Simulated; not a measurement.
# Li3Ag: the cost of one run

Computed with an electronic-structure code (DFT PBE, scalar-relativistic, plane waves, PAW, unless a step's input says otherwise).

**1. Starting point**

It takes space group Fm-3m (No. 225, cubic). Conventional cell: a = 6.404 Å, b = 6.404 Å, c = 6.404 Å, α = 90.00°, β = 90.00°, γ = 90.00°. Li (site symmetry -43m) has 4 Li at 2.77 Å and 4 Ag at 2.77 Å as nearest neighbours. Around Li (site symmetry m-3m) lie 8 Li at 2.77 Å. Ag (site symmetry m-3m) is surrounded by 8 Li at 2.77 Å.

Coordinates:

```
CELL_PARAMETERS angstrom
0.00000 3.20195 3.20195
3.20195 0.00000 3.20195
3.20195 3.20195 0.00000
ATOMIC_POSITIONS crystal
Li 0.25000 0.25000 0.25000
Li 0.75000 0.75000 0.75000
Li 0.50000 0.50000 0.50000
Ag 0.00000 0.00000 0.00000
```

The structure comes from the Materials Project (structure only).

**2. A change within a subgroup**

Against the listed cell: strain xx, yy, zz, yz, xz, xy = -3.0, -3.0, -3.0, +2.0, +2.0, -2.0 %; atoms moved by 0.03 Å root mean square, at most 0.04 Å.

input.yaml

```yaml
crystal:
  lattice:
    - [0.0, 3.1685536615, 3.1685536615]
    - [3.1685536615, 0.0, 3.1685536615]
    - [3.0404756615, 3.0404756615, 0.128078]
  atoms:
    - { symbol: Li, position: [0.2522928909, 0.2522928909, 0.2431213272] }
    - { symbol: Li, position: [0.748057023, 0.748057023, 0.7558289309] }
    - { symbol: Li, position: [0.503000533, 0.503000533, 0.4909984009] }
    - { symbol: Ag, position: [-0.003350447, -0.003350447, 0.010051341] }
basis:
  ecutwfc: 420
kpoints:
  mp_grid: { grid: [12, 12, 10] }
hamiltonian:
  xc: pbe
scf:
  occupations: { method: gaussian, width: 0.1 }
output:
  forces: true
  stress: true
  eigenvalues: true
  populations: true
```

**Question.** How long does this run take on 1 thread of an Arm CPU, shared host, and how much memory does it need?

About 70 s, with a peak of 0.7 GiB.
